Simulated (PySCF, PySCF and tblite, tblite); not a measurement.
# C5H7N3O: conformers and averaged spectra, part 2 of 3

PySCF and tblite. Atoms count from 0.

## 5. Shieldings, conformer 2: KT2/pcSseg-1 in methanol

Job settings and geometry (Å):

```
{"job": {"xc": "KT2", "basis": "pcSseg-1", "solvent": "methanol", "kind": "nmr", "pop": false}, "charge": 0, "multiplicity": 1}
C     -2.535146    -0.206016    -0.940600
C     -1.877615    -0.108024     0.436390
C     -0.405966    -0.210163     0.314115
N      0.301961    -1.201087     0.788470
O      1.584229    -0.926631     0.453516
C      1.565705     0.237418    -0.217367
C      2.796848     0.830814    -0.729449
N      3.957318     0.365652    -0.620031
N      0.359566     0.715504    -0.327353
H     -2.152694     0.574976    -1.592981
H     -2.326684    -1.172688    -1.393228
H     -3.611557    -0.091323    -0.846677
H     -2.119209     0.857438     0.885544
H     -2.225981    -0.907668     1.090075
H      2.656902     1.770142    -1.253269
H      4.024725    -0.519399    -0.117010
```

What it wrote:

```text
coarse grid: 14048 points
cycle   1  E = -441.2215415927  dE =  1.448e+00  |g| = 6.837e-01  |ddm| = 3.841e+00
cycle   2  E = -440.9931228900  dE =  2.284e-01  |g| = 1.226e+00  |ddm| = 1.566e+00
cycle   3  E = -441.3121903046  dE = -3.191e-01  |g| = 2.171e-01  |ddm| = 1.057e+00
cycle   4  E = -441.3219601436  dE = -9.770e-03  |g| = 8.687e-02  |ddm| = 2.243e-01
cycle   5  E = -441.3235262275  dE = -1.566e-03  |g| = 2.962e-02  |ddm| = 8.337e-02
cycle   6  E = -441.3237033376  dE = -1.771e-04  |g| = 1.048e-02  |ddm| = 2.851e-02
cycle   7  E = -441.3237245339  dE = -2.120e-05  |g| = 4.665e-03  |ddm| = 1.023e-02
cycle   8  E = -441.3237289715  dE = -4.438e-06  |g| = 1.112e-03  |ddm| = 4.066e-03
final grid: 137832 points
cycle   9  E = -441.3299278656  dE = -3.870e-04  |g| = 1.343e-02  |ddm| = 7.202e-02
cycle  10  E = -441.3299183502  dE =  9.515e-06  |g| = 1.427e-02  |ddm| = 2.818e-02
cycle  11  E = -441.3299689526  dE = -5.060e-05  |g| = 3.358e-03  |ddm| = 1.506e-02
cycle  12  E = -441.3299712594  dE = -2.307e-06  |g| = 1.140e-03  |ddm| = 3.300e-03
cycle  13  E = -441.3299715149  dE = -2.555e-07  |g| = 3.937e-04  |ddm| = 1.063e-03
cycle  14  E = -441.3299715524  dE = -3.753e-08  |g| = 9.628e-05  |ddm| = 4.026e-04
cycle  15  E = -441.3299715536  dE = -1.134e-09  |g| = 6.056e-05  |ddm| = 9.861e-05
cycle  16  E = -441.3299715543  dE = -7.535e-10  |g| = 1.337e-05  |ddm| = 4.741e-05
converged SCF energy = -441.3299715543

GIAO shielding tensors (ppm)
atom      isotropic    diamagn.    paramagn.     s11        s22        s33       span
  0 C      169.003     247.574     -78.571    159.033    162.489    185.486     26.453
  1 C      161.448     248.333     -86.885    147.492    165.583    171.267     23.775
  2 C       16.425     259.603    -243.178    -55.203     11.575     92.903    148.106
  3 N      -93.317     328.615    -421.931   -264.264    -81.717     66.030    330.295
  4 O      -58.420     406.527    -464.946   -182.261   -107.721    114.723    296.984
  5 C       20.566     262.018    -241.452    -37.110     20.316     78.491    115.601
  6 C       37.171     248.290    -211.119    -59.838     51.652    119.699    179.538
  7 N      -75.838     321.176    -397.014   -388.060    -97.212    257.758    645.817
  8 N       -0.902     334.134    -335.035   -163.538    -44.799    205.632    369.170
  9 H       30.028      30.490      -0.463     25.221     29.414     35.448     10.226
 10 H       30.457      29.811       0.646     26.495     28.802     36.074      9.579
 11 H       30.022      26.581       3.441     25.960     27.015     37.092     11.132
 12 H       28.543      29.678      -1.135     24.858     26.567     34.204      9.345
 13 H       28.443      29.375      -0.931     23.873     27.451     34.005     10.132
 14 H       23.043      27.233      -4.190     19.638     23.077     26.414      6.776
 15 H       19.460      35.510     -16.050     10.713     21.987     25.679     14.967
```

Run time: 20 s. Hardware: 1 thread of Arm Neoverse V2, shared host; peak memory 0.77 GiB.

In short: HOMO -6.92 eV, LUMO -3.09 eV; dipole 2.45 D.

## 6. Single-point energy, conformer 2: B3LYP/def2-SVP in methanol

The job, as its differences from that of step 5:

```diff
@@ -1,2 +1,2 @@
-{"job": {"xc": "KT2", "basis": "pcSseg-1", "solvent": "methanol", "kind": "nmr", "pop": false}, "charge": 0, "multiplicity": 1}
+{"job": {"xc": "B3LYP", "basis": "def2-SVP", "solvent": "methanol", "kind": "sp"}, "charge": 0, "multiplicity": 1}
 C     -2.535146    -0.206016    -0.940600
```

What it wrote:

```text
coarse grid: 14048 points
cycle   1  E = -433.6924903690  dE =  1.548e+00  |g| = 6.277e-01  |ddm| = 4.584e+00
cycle   2  E = -433.5790524504  dE =  1.134e-01  |g| = 9.637e-01  |ddm| = 1.419e+00
cycle   3  E = -433.7751470484  dE = -1.961e-01  |g| = 1.312e-01  |ddm| = 8.636e-01
cycle   4  E = -433.7784482288  dE = -3.301e-03  |g| = 5.707e-02  |ddm| = 1.499e-01
cycle   5  E = -433.7791505703  dE = -7.023e-04  |g| = 1.528e-02  |ddm| = 5.581e-02
cycle   6  E = -433.7791922834  dE = -4.171e-05  |g| = 6.280e-03  |ddm| = 1.702e-02
cycle   7  E = -433.7792010267  dE = -8.743e-06  |g| = 1.421e-03  |ddm| = 5.942e-03
final grid: 137832 points
cycle   8  E = -433.8533180571  dE = -4.276e-05  |g| = 5.036e-03  |ddm| = 3.157e-02
cycle   9  E = -433.8533147524  dE =  3.305e-06  |g| = 6.473e-03  |ddm| = 9.963e-03
cycle  10  E = -433.8533239751  dE = -9.223e-06  |g| = 1.201e-03  |ddm| = 5.742e-03
cycle  11  E = -433.8533242873  dE = -3.122e-07  |g| = 2.485e-04  |ddm| = 1.183e-03
cycle  12  E = -433.8533243004  dE = -1.314e-08  |g| = 7.988e-05  |ddm| = 2.797e-04
cycle  13  E = -433.8533243016  dE = -1.222e-09  |g| = 3.342e-05  |ddm| = 8.997e-05
cycle  14  E = -433.8533243019  dE = -2.237e-10  |g| = 8.784e-06  |ddm| = 3.168e-05
converged SCF energy = -433.8533243019
```

Run time: 11 s. Hardware: 1 thread of Arm Neoverse V2, shared host; peak memory 0.64 GiB.

In short: HOMO -7.83 eV, LUMO -2.22 eV; dipole 2.12 D.

## 7. Couplings, conformer 1: B3LYP/6-31G*+pcJ-1

Job settings and geometry (Å):

```
{"job": {"xc": "B3LYP", "basis": {"default": "6-31G*", "H": "pcJ-1"}, "nuclei": ["H", "F", "P", "Si", "B"], "kind": "j"}, "charge": 0, "multiplicity": 1}
C     -2.300395    -0.293696    -0.933479
C     -1.684938    -0.901926     0.327376
C     -0.438833    -0.189530     0.688841
N     -0.297496     0.546368     1.759627
O      0.966802     1.028861     1.706718
C      1.516393     0.544137     0.584181
C      2.889804     0.869848     0.214413
N      3.486767     0.462193    -0.811318
N      0.686321    -0.213513    -0.077311
H     -2.570454     0.745507    -0.760589
H     -1.590018    -0.337764    -1.755342
H     -3.195259    -0.843684    -1.211763
H     -2.377103    -0.833699     1.166482
H     -1.441630    -1.950158     0.143005
H      3.415926     1.522567     0.903421
H      2.926516    -0.146568    -1.408238
```

What it wrote:

```text
coarse grid: 14048 points
cycle   1  E = -434.1474942239  dE =  1.632e+00  |g| = 6.539e-01  |ddm| = 4.074e+00
cycle   2  E = -433.9970313186  dE =  1.505e-01  |g| = 1.062e+00  |ddm| = 1.448e+00
cycle   3  E = -434.2370181264  dE = -2.400e-01  |g| = 1.670e-01  |ddm| = 9.468e-01
cycle   4  E = -434.2425896631  dE = -5.572e-03  |g| = 7.144e-02  |ddm| = 1.791e-01
cycle   5  E = -434.2436363909  dE = -1.047e-03  |g| = 2.109e-02  |ddm| = 6.604e-02
cycle   6  E = -434.2437133013  dE = -7.691e-05  |g| = 7.489e-03  |ddm| = 1.950e-02
cycle   7  E = -434.2437236134  dE = -1.031e-05  |g| = 2.833e-03  |ddm| = 7.437e-03
cycle   8  E = -434.2437253104  dE = -1.697e-06  |g| = 6.741e-04  |ddm| = 2.694e-03
final grid: 137832 points
cycle   9  E = -434.1716497105  dE = -3.458e-05  |g| = 6.547e-03  |ddm| = 2.339e-02
cycle  10  E = -434.1716438869  dE =  5.824e-06  |g| = 8.402e-03  |ddm| = 1.190e-02
cycle  11  E = -434.1716594685  dE = -1.558e-05  |g| = 2.001e-03  |ddm| = 7.320e-03
cycle  12  E = -434.1716603264  dE = -8.579e-07  |g| = 3.477e-04  |ddm| = 1.788e-03
cycle  13  E = -434.1716603502  dE = -2.374e-08  |g| = 1.334e-04  |ddm| = 3.834e-04
cycle  14  E = -434.1716603529  dE = -2.769e-09  |g| = 7.505e-05  |ddm| = 1.575e-04
cycle  15  E = -434.1716603542  dE = -1.295e-09  |g| = 1.336e-05  |ddm| = 7.167e-05
cycle  16  E = -434.1716603543  dE = -3.024e-11  |g| = 5.985e-06  |ddm| = 1.367e-05
converged SCF energy = -434.1716603543

Indirect spin-spin couplings (Hz)
  i      j    bonds     total        FC       PSO       DSO        SD
  9 H   10 H    2    -13.631   -13.143     2.043    -2.530         -
  9 H   11 H    2    -13.871   -13.328     2.161    -2.705         -
  9 H   12 H    3      4.378     4.432     0.314    -0.368         -
  9 H   13 H    3     14.824    15.688     1.931    -2.795         -
  9 H   14 H    7     -0.193     0.004     0.392    -0.589         -
 10 H   11 H    2    -13.955   -13.422     2.162    -2.695         -
 10 H   12 H    3     15.079    15.945     1.913    -2.779         -
 10 H   13 H    3      3.958     3.996     0.332    -0.370         -
 10 H   14 H    7     -0.218     0.008     0.428    -0.653         -
 10 H   15 H    8      0.216    -0.017    -0.585     0.819         -
 11 H   12 H    3      3.667     3.794     0.413    -0.541         -
 11 H   13 H    3      4.654     4.722     0.342    -0.410         -
 11 H   14 H    7     -0.273    -0.005     0.586    -0.855         -
 12 H   13 H    2    -13.289   -12.923     1.874    -2.240         -
 12 H   14 H    6     -0.193     0.126     0.654    -0.972         -
 12 H   15 H    7     -0.192     0.031     0.473    -0.696         -
 13 H   14 H    6     -0.390    -0.074     0.637    -0.954         -
 13 H   15 H    7      0.195     0.158    -0.113     0.150         -
 14 H   15 H    3     27.218    29.297     2.067    -4.146         -
```

Run time: 31 s. Hardware: 1 thread of Arm Neoverse V2, shared host; peak memory 1 GiB.

Key values: HOMO -7.70 eV, LUMO -2.14 eV; dipole 1.75 D.

## 8. Couplings, conformer 2: B3LYP/6-31G*+pcJ-1

Job settings and geometry (Å):

```
{"job": {"xc": "B3LYP", "basis": {"default": "6-31G*", "H": "pcJ-1"}, "nuclei": ["H", "F", "P", "Si", "B"], "kind": "j"}, "charge": 0, "multiplicity": 1}
C     -2.535146    -0.206016    -0.940600
C     -1.877615    -0.108024     0.436390
C     -0.405966    -0.210163     0.314115
N      0.301961    -1.201087     0.788470
O      1.584229    -0.926631     0.453516
C      1.565705     0.237418    -0.217367
C      2.796848     0.830814    -0.729449
N      3.957318     0.365652    -0.620031
N      0.359566     0.715504    -0.327353
H     -2.152694     0.574976    -1.592981
H     -2.326684    -1.172688    -1.393228
H     -3.611557    -0.091323    -0.846677
H     -2.119209     0.857438     0.885544
H     -2.225981    -0.907668     1.090075
H      2.656902     1.770142    -1.253269
H      4.024725    -0.519399    -0.117010
```

What it wrote:

```text
coarse grid: 14048 points
cycle   1  E = -434.1485747211  dE =  1.631e+00  |g| = 6.524e-01  |ddm| = 4.076e+00
cycle   2  E = -434.0043533192  dE =  1.442e-01  |g| = 1.050e+00  |ddm| = 1.470e+00
cycle   3  E = -434.2368943750  dE = -2.325e-01  |g| = 1.699e-01  |ddm| = 9.730e-01
cycle   4  E = -434.2425972637  dE = -5.703e-03  |g| = 7.440e-02  |ddm| = 1.914e-01
cycle   5  E = -434.2437465023  dE = -1.149e-03  |g| = 2.388e-02  |ddm| = 7.616e-02
cycle   6  E = -434.2438573911  dE = -1.109e-04  |g| = 9.112e-03  |ddm| = 2.494e-02
cycle   7  E = -434.2438737453  dE = -1.635e-05  |g| = 3.438e-03  |ddm| = 9.040e-03
cycle   8  E = -434.2438762145  dE = -2.469e-06  |g| = 5.112e-04  |ddm| = 2.998e-03
final grid: 137832 points
cycle   9  E = -434.1710180872  dE = -3.681e-05  |g| = 6.576e-03  |ddm| = 2.549e-02
cycle  10  E = -434.1710106106  dE =  7.477e-06  |g| = 8.946e-03  |ddm| = 1.236e-02
cycle  11  E = -434.1710275114  dE = -1.690e-05  |g| = 2.333e-03  |ddm| = 7.878e-03
cycle  12  E = -434.1710286466  dE = -1.135e-06  |g| = 3.331e-04  |ddm| = 1.974e-03
cycle  13  E = -434.1710286667  dE = -2.016e-08  |g| = 1.654e-04  |ddm| = 4.153e-04
cycle  14  E = -434.1710286717  dE = -4.983e-09  |g| = 7.728e-05  |ddm| = 1.911e-04
cycle  15  E = -434.1710286731  dE = -1.387e-09  |g| = 1.338e-05  |ddm| = 7.468e-05
cycle  16  E = -434.1710286731  dE = -3.115e-11  |g| = 5.849e-06  |ddm| = 1.448e-05
converged SCF energy = -434.1710286731

Indirect spin-spin couplings (Hz)
  i      j    bonds     total        FC       PSO       DSO        SD
  9 H   10 H    2    -13.639   -13.150     2.048    -2.538         -
  9 H   11 H    2    -13.965   -13.429     2.168    -2.704         -
  9 H   12 H    3      3.917     3.958     0.338    -0.379         -
  9 H   13 H    3     15.068    15.935     1.917    -2.784         -
  9 H   15 H    8     -0.201    -0.017     0.327    -0.512         -
 10 H   11 H    2    -13.860   -13.317     2.164    -2.708         -
 10 H   12 H    3     14.828    15.693     1.935    -2.799         -
 10 H   13 H    3      4.405     4.460     0.314    -0.369         -
 11 H   12 H    3      4.708     4.776     0.342    -0.409         -
 11 H   13 H    3      3.603     3.734     0.419    -0.551         -
 11 H   14 H    7     -0.174    -0.011     0.409    -0.573         -
 11 H   15 H    8     -0.190     0.027     0.451    -0.668         -
 12 H   13 H    2    -13.355   -12.990     1.876    -2.240         -
 12 H   14 H    6     -0.192    -0.078     0.287    -0.401         -
 13 H   14 H    6     -0.340    -0.034     0.673    -0.979         -
 13 H   15 H    7     -0.186     0.035     0.410    -0.632         -
 14 H   15 H    3     27.349    29.423     2.074    -4.148         -
```

It took 30 s on 1 thread of Arm Neoverse V2, shared host; peak memory 1 GiB.

Key values: HOMO -7.75 eV, LUMO -2.15 eV; dipole 1.83 D.

(Part 2 of 3 ends here.)
